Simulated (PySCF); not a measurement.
# C5H7NOSe: magnetic properties

What do calculations give for the magnetic properties of C5H7NOSe (`C[Se]Cc1ccon1`)?

Computed with PySCF 2.14.0 and routines of our own; the level stands in each step. Atoms count from 0.

## 1. The system as given

15 atoms, charge 0, multiplicity 1; geometry from: GFN2-xTB.

## 2. Magnetic properties: GIAO B97-2/pcSseg-1

The job: settings as JSON, then the geometry in Å.

```
{"job": {"kind": "mag", "xc": "B97-2", "basis": "pcSseg-1", "isotopologues": 2}, "charge": 0, "multiplicity": 1}
C      2.469163     0.295255    -0.285615
Se     1.744286    -0.917454     1.055321
C      0.131287    -1.461785     0.026334
C     -0.774874    -0.309935    -0.103723
C     -1.800716     0.103638     0.789993
C     -2.277090     1.242940     0.220936
O     -1.608397     1.501461    -0.905940
N     -0.677811     0.539356    -1.098080
H      1.658113     0.920014    -0.653725
H      2.900690    -0.281952    -1.099729
H      3.233851     0.900142     0.192947
H     -0.326951    -2.273273     0.589678
H      0.480920    -1.808133    -0.945311
H     -2.109051    -0.375299     1.694561
H     -3.047834     1.933012     0.500442
```

With the program's defaults for keys left out, this is: GIAO B97-2/pcSseg-1 magnetisability, rotational g tensor and spin-rotation constants, non-relativistic, gas phase.

Run with:

```sh
> OMP_NUM_THREADS=1 python excited_run.py task.json out
```

One launch serves the whole session: the jobs run in the order shown.

Output:

```text
coarse grid: 60840 points
cycle   1  E = -2726.3979929662  dE =  2.502e-01  |g| = 7.047e-01  |ddm| = 3.790e+00
cycle   2  E = -2726.3857081406  dE =  1.228e-02  |g| = 5.865e-01  |ddm| = 6.910e-01
cycle   3  E = -2726.4300037116  dE = -4.430e-02  |g| = 2.558e-01  |ddm| = 4.821e-01
cycle   4  E = -2726.4413570025  dE = -1.135e-02  |g| = 7.681e-02  |ddm| = 1.972e-01
cycle   5  E = -2726.4425413689  dE = -1.184e-03  |g| = 2.108e-02  |ddm| = 7.516e-02
cycle   6  E = -2726.4426488904  dE = -1.075e-04  |g| = 4.318e-03  |ddm| = 2.016e-02
cycle   7  E = -2726.4426523344  dE = -3.444e-06  |g| = 1.236e-03  |ddm| = 3.712e-03
final grid: 128920 points
cycle   8  E = -2726.4425967869  dE =  3.687e-07  |g| = 1.896e-03  |ddm| = 3.459e-03
cycle   9  E = -2726.4425953689  dE =  1.418e-06  |g| = 3.168e-03  |ddm| = 3.808e-03
cycle  10  E = -2726.4425975912  dE = -2.222e-06  |g| = 3.852e-04  |ddm| = 2.412e-03
cycle  11  E = -2726.4425976268  dE = -3.557e-08  |g| = 4.774e-05  |ddm| = 3.522e-04
cycle  12  E = -2726.4425976271  dE = -3.911e-10  |g| = 1.946e-05  |ddm| = 5.231e-05
converged SCF energy = -2726.4425976271

Magnetisability tensor (1e-30 J/T^2)
    -1568.50     -243.50     -218.97
     -243.50    -1436.82     -197.63
     -218.97     -197.63    -1472.23
isotropic -1492.52   principal values   -1940.01  -1296.19  -1241.34
isotropic susceptibility -89.881 1e-6 cm^3/mol

Inertial axes            a          b          c
rot. const./GHz      3.4301     0.7951     0.7216
chi total           -85.773    -80.023   -103.847
chi diamagnetic    -477.197  -1460.687  -1619.823
chi paramagnetic    391.423   1380.664   1515.976
quadrupole/D A       -0.178      1.301     -1.124
g nuclear            0.6026     0.5067     0.5143
g electronic        -0.6308    -0.5157    -0.5139
g total             -0.0281    -0.0090     0.0004

Spin-rotation constants (kHz, H = +C I.J)
atom  isotope        aa         bb         cc
  7    14N        0.869      0.157      0.107
  8     1H        0.069     -0.072     -0.077
  9     1H       -0.294     -0.071     -0.005
 10     1H       -0.262     -0.070     -0.024
 11     1H       -0.341      0.019     -0.070
 12     1H       -0.327     -0.046     -0.006
 13     1H       -0.360      0.068     -0.072
 14     1H        0.158     -0.079     -0.025
  0    13C*       0.490      0.104      0.101
  1   77Se*       5.468      1.528      1.199
  2    13C*       0.547      0.126      0.114
  3    13C*       1.496      0.300      0.199
  4    13C*       0.881      0.297      0.153
  5    13C*       1.331      0.307      0.217
  6    17O*      -1.352     -0.338     -0.203
* in the singly substituted isotopologue

Isotopologues: g along a, b, c
2H    at 8,9,10,11,12,1    -0.0239    -0.0084     0.0004
13C   at 0                 -0.0275    -0.0089     0.0004
```

Wall time 69 s (1 thread of Arm Neoverse N1, shared host); peak memory 1 GiB.

From this job:

```
              quantity                     value
       magnetisability          -1493·10⁻³⁰ J/T²
  molar susceptibility        -89.9·10⁻⁶ cm³/mol
rotational g (a, b, c)  -0.0281, -0.0090, 0.0004
```

## 3. Magnetic properties: common gauge origin HF/ANO-RCC-VDZP, grid 1

The job, as its differences from that of step 2:

```diff
@@ -1,2 +1,2 @@
-{"job": {"kind": "mag", "xc": "B97-2", "basis": "pcSseg-1", "isotopologues": 2}, "charge": 0, "multiplicity": 1}
+{"job": {"kind": "mag", "xc": "HF", "basis": "ANO-RCC-VDZP", "grid": 1, "gauge": [0, 0, 0]}, "charge": 0, "multiplicity": 1}
 C      2.469163     0.295255    -0.285615
```

With the program's defaults for keys left out, this is: common gauge origin HF/ANO-RCC-VDZP magnetisability, rotational g tensor and spin-rotation constants, non-relativistic, gas phase.

ANO-RCC is contracted for a relativistic Hamiltonian, so without one its core functions misfit and properties at heavier nuclei are off.

Output:

```text
final grid: 60840 points
cycle   1  E = -2703.8242845285  dE =  2.082e+00  |g| = 5.945e-01  |ddm| = 5.631e+00
cycle   2  E = -2703.9217217795  dE = -9.744e-02  |g| = 2.734e-01  |ddm| = 8.737e-01
cycle   3  E = -2703.9388661030  dE = -1.714e-02  |g| = 9.903e-02  |ddm| = 3.040e-01
cycle   4  E = -2703.9415271468  dE = -2.661e-03  |g| = 3.282e-02  |ddm| = 1.408e-01
cycle   5  E = -2703.9418453140  dE = -3.182e-04  |g| = 7.607e-03  |ddm| = 4.531e-02
cycle   6  E = -2703.9418758607  dE = -3.055e-05  |g| = 2.641e-03  |ddm| = 1.617e-02
cycle   7  E = -2703.9418826347  dE = -6.774e-06  |g| = 1.168e-03  |ddm| = 8.586e-03
cycle   8  E = -2703.9418839944  dE = -1.360e-06  |g| = 4.293e-04  |ddm| = 3.999e-03
cycle   9  E = -2703.9418842057  dE = -2.113e-07  |g| = 1.476e-04  |ddm| = 1.726e-03
cycle  10  E = -2703.9418842284  dE = -2.266e-08  |g| = 7.498e-05  |ddm| = 5.245e-04
cycle  11  E = -2703.9418842323  dE = -3.931e-09  |g| = 2.567e-05  |ddm| = 2.212e-04
cycle  12  E = -2703.9418842329  dE = -5.857e-10  |g| = 1.272e-05  |ddm| = 8.104e-05
converged SCF energy = -2703.9418842329

Magnetisability tensor (1e-30 J/T^2)
    -5276.11    -2978.43     2248.67
    -2978.43    -9368.96    -1325.22
     2248.67    -1325.22   -10009.69
isotropic -8218.26   principal values  -11060.84 -10824.17  -2769.76
isotropic susceptibility -494.915 1e-6 cm^3/mol

Inertial axes            a          b          c
rot. const./GHz      3.4301     0.7951     0.7216
chi total          -169.701   -649.099   -665.945
chi diamagnetic    -478.376  -1462.731  -1621.756
chi paramagnetic    308.674    813.633    955.811
quadrupole/D A       -1.094      1.854     -0.759
g nuclear            0.6026     0.5067     0.5143
g electronic        -0.4974    -0.3039    -0.3240
g total              0.1052     0.2028     0.1903

Spin-rotation constants (kHz, H = +C I.J)
atom  isotope        aa         bb         cc
  7    14N        0.897      0.120      0.074
  8     1H       -0.158     -0.557     -0.525
  9     1H       -0.518     -0.103     -0.006
 10     1H       -0.247      0.012      0.024
 11     1H       -0.083     -0.357     -0.314
 12     1H       -0.447     -0.365     -0.366
 13     1H        0.072     -0.195     -0.208
 14     1H        0.146      0.221      0.157
  0    13C*       0.218      0.035      0.009
  1   77Se*       5.333      1.617      1.346
  2    13C*       0.363     -0.104     -0.071
  3    13C*       1.420      0.130      0.042
  4    13C*       0.718      0.193      0.058
  5    13C*       1.183      0.310      0.184
  6    17O*      -1.240     -0.322     -0.184
* in the singly substituted isotopologue
```

It took 18 s on 1 thread of Arm Neoverse N1, shared host; peak memory 0.86 GiB.

The run ended normally, but its values are not to be used for the molecule: a common gauge origin replaces GIAOs, so the magnetic properties depend on where the origin lies.

## 4. Magnetic properties: GIAO BHandHLYP/3-21G

The job: settings as JSON, then the geometry in Å.

```
{"job": {"kind": "mag", "xc": "BHandHLYP", "basis": "3-21G", "scf": {"max_cycle": 85}}, "charge": 0, "multiplicity": 1}
C      3.209912     0.383832    -0.371300
Se     2.267572    -1.192690     1.371917
C      0.170673    -1.900320     0.034234
C     -1.007336    -0.402916    -0.134840
C     -2.340931     0.134729     1.026991
C     -2.960217     1.615822     0.287217
O     -2.090916     1.951899    -1.177722
N     -0.881154     0.701163    -1.427504
H      2.155547     1.196018    -0.849842
H      3.770897    -0.366538    -1.429648
H      4.204006     1.170185     0.250831
H     -0.425036    -2.955255     0.766581
H      0.625196    -2.350573    -1.228904
H     -2.741766    -0.487889     2.202929
H     -3.962184     2.512916     0.650575
```

Level: GIAO BHandHLYP/3-21G magnetisability, rotational g tensor and spin-rotation constants, non-relativistic, gas phase.

Output:

```text
final grid: 128920 points
cycle   1  E = -2711.6828830846  dE = -3.932e+00  |g| = 9.790e-01  |ddm| = 3.337e+00
cycle   2  E = -2708.7763820335  dE =  2.907e+00  |g| = 3.244e+00  |ddm| = 4.371e+00
cycle   3  E = -2711.9931270495  dE = -3.217e+00  |g| = 3.092e-01  |ddm| = 3.901e+00
cycle   4  E = -2711.9981499397  dE = -5.023e-03  |g| = 3.013e-01  |ddm| = 5.216e-01
cycle   5  E = -2712.0250133763  dE = -2.686e-02  |g| = 5.483e-02  |ddm| = 2.797e-01
cycle   6  E = -2712.0259037361  dE = -8.904e-04  |g| = 2.741e-02  |ddm| = 6.533e-02
cycle   7  E = -2712.0262100350  dE = -3.063e-04  |g| = 1.089e-02  |ddm| = 4.489e-02
cycle   8  E = -2712.0262622052  dE = -5.217e-05  |g| = 5.023e-03  |ddm| = 1.694e-02
cycle   9  E = -2712.0262718995  dE = -9.694e-06  |g| = 4.105e-03  |ddm| = 8.507e-03
cycle  10  E = -2712.0262780210  dE = -6.122e-06  |g| = 1.437e-03  |ddm| = 4.291e-03
cycle  11  E = -2712.0262794069  dE = -1.386e-06  |g| = 1.759e-03  |ddm| = 4.160e-03
cycle  12  E = -2712.0262807691  dE = -1.362e-06  |g| = 2.839e-04  |ddm| = 2.782e-03
cycle  13  E = -2712.0262808532  dE = -8.413e-08  |g| = 1.763e-04  |ddm| = 8.900e-04
cycle  14  E = -2712.0262808692  dE = -1.599e-08  |g| = 1.123e-04  |ddm| = 2.913e-04
cycle  15  E = -2712.0262808766  dE = -7.467e-09  |g| = 7.485e-05  |ddm| = 2.537e-04
cycle  16  E = -2712.0262808794  dE = -2.707e-09  |g| = 4.260e-05  |ddm| = 1.287e-04
cycle  17  E = -2712.0262808801  dE = -7.194e-10  |g| = 3.728e-05  |ddm| = 1.230e-04
cycle  18  E = -2712.0262808804  dE = -3.542e-10  |g| = 1.373e-05  |ddm| = 4.281e-05
converged SCF energy = -2712.0262808804

Magnetisability tensor (1e-30 J/T^2)
    -1127.54     -444.75     -399.63
     -444.75     -915.60     -314.75
     -399.63     -314.75    -1016.62
isotropic -1019.92   principal values   -1806.41   -688.98   -564.37
isotropic susceptibility -61.421 1e-6 cm^3/mol

Inertial axes            a          b          c
rot. const./GHz      2.0296     0.4705     0.4270
chi total           -53.266    -45.930    -85.067
chi diamagnetic    -732.528  -2398.535  -2665.839
chi paramagnetic    679.261   2352.605   2580.772
quadrupole/D A       -3.799      5.337     -1.538
g nuclear            0.6026     0.5067     0.5143
g electronic        -0.6477    -0.5200    -0.5177
g total             -0.0450    -0.0132    -0.0034

Spin-rotation constants (kHz, H = +C I.J)
atom  isotope        aa         bb         cc
  7    14N        1.236      0.246      0.152
  8     1H        0.064     -0.024     -0.027
  9     1H       -0.093     -0.020      0.005
 10     1H       -0.084     -0.020     -0.003
 11     1H       -0.102      0.018     -0.022
 12     1H       -0.085     -0.012      0.007
 13     1H       -0.092      0.039     -0.018
 14     1H        0.155     -0.019      0.001
  0    13C*       0.589      0.099      0.133
  1   77Se*       8.116      3.477      1.628
  2    13C*       0.550      0.172      0.130
  3    13C*       1.918      0.259      0.244
  4    13C*       0.904      0.290      0.163
  5    13C*       1.488      0.280      0.212
  6    17O*      -2.030     -0.482     -0.328
* in the singly substituted isotopologue
```

It took 29 s on 1 thread of Arm Neoverse N1, shared host; peak memory 0.68 GiB.

The run ended normally, but its values are not to be used for the molecule: all coordinates were scaled by 1.3.

## 5. Results

```
                                            quantity                               value
       magnetisability (step 2, GIAO B97-2/pcSseg-1)                    -1493·10⁻³⁰ J/T²
  molar susceptibility (step 2, GIAO B97-2/pcSseg-1)                  -89.9·10⁻⁶ cm³/mol
rotational g (a, b, c) (step 2, GIAO B97-2/pcSseg-1)            -0.0281, -0.0090, 0.0004
                                                runs  0 failed, 2 ended on unsound input
```

Steps that list no spin-orbit terms leave them out, which matters at and beside the heavy atoms. Vibrational averaging and real surroundings are missing from these values.
